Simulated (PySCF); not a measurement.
# C₅H₉F₃N+: a tour of settings, part 3 of 3

PySCF 2.14.0. Atoms count from 0. The steps go on from the part before.

### Step 7. Comparing the runs: spin-spin couplings

Couplings (Hz), each a mean over the pairs like the one named, with basis size and wall time:

```
                                  run  F0–F2   F0–C1  C4–H9  C7–H14  C7–H15  C5–H11  C6–H13  functions     time
                   CAM-B3LYP/pcSseg-0  258.5  -486.2  169.1   165.7   158.4   151.8   155.1         99     51 s
B3LYP/ANO-RCC-VDZP in tetrahydrofuran  225.4  -166.2  138.5   129.0   125.7   115.4   114.6        171     89 s
                    PW91/ANO-RCC-VDZP  173.7  -218.3  128.4   120.6   117.7   111.0   109.6        171  2.3 min
```

### Step 8. Summary of results

The summary covers parts 1 to 3.

```
                                                                     quantity                                                     value
                                   13C shifts against TMS (PBE0/ANO-RCC-VDZP)                         134.1, 67.9, 54.1, 27.2, 27.0 ppm
                                    1H shifts against TMS (PBE0/ANO-RCC-VDZP)  5.68, 5.28, 4.36, 4.07, 3.45, 2.76, 2.70, 2.52, 2.26 ppm
19F shifts against CFCl3 (PBE0/ANO-RCC-VDZP, means over atoms taken as alike)                                                 -94.9 ppm
                                   15N shifts against NH3 (PBE0/ANO-RCC-VDZP)                                                  81.9 ppm
                           largest coupling of the table (CAM-B3LYP/pcSseg-0)           1J(F,C) F0–C1, -486.2 Hz (mean over like pairs)
                                      range of J(F0,F2), mean over like pairs                                         173.7 to 258.5 Hz
                                                property runs in this session           5, of which 1 failed and 0 gave unsound results
```

Single values in the summary come from the first sound run of each kind (PBE0/ANO-RCC-VDZP; CAM-B3LYP/pcSseg-0), which need not be the best level. At PBE0/ANO-RCC-VDZP: The largest span, 145 ppm, is at F0, F2, F3, where the paramagnetic term is -194 ppm. In the run at CAM-B3LYP/pcSseg-0, the largest coupling of the table is F0–C1 (mean over like pairs), -486.2 Hz, of which the Fermi-contact term gives -458.1 Hz. Couplings across rotatable bonds belong to this one conformer; where others are populated, the observed values are averages. Density functionals describe couplings to fluorine poorly, F–F couplings above all, so those rows are rough. The coupling F0–F2, as a mean over pairs of its kind, runs from 173.7 Hz (PW91/ANO-RCC-VDZP) to 258.5 Hz (CAM-B3LYP/pcSseg-0). Couplings from bases without tight functions are rough.

Cost: 5 timed runs behind this (inputs of 18 atoms; 1 unconverged or failed) lasted 16 s to 2.3 min of wall time each (median 81 s), on one thread of Arm Neoverse N1. Among them: CAM-B3LYP/pcSseg-0 indirect spin-spin coupling, 51 s; PBE0/ANO-RCC-VDZP NMR shielding, 81 s; B3LYP/ANO-RCC-VDZP indirect spin-spin coupling, 89 s; PW91/ANO-RCC-VDZP indirect spin-spin coupling, 2.3 min. This isn't a like-for-like benchmark. The hosts were shared with other jobs, which can slow a run.
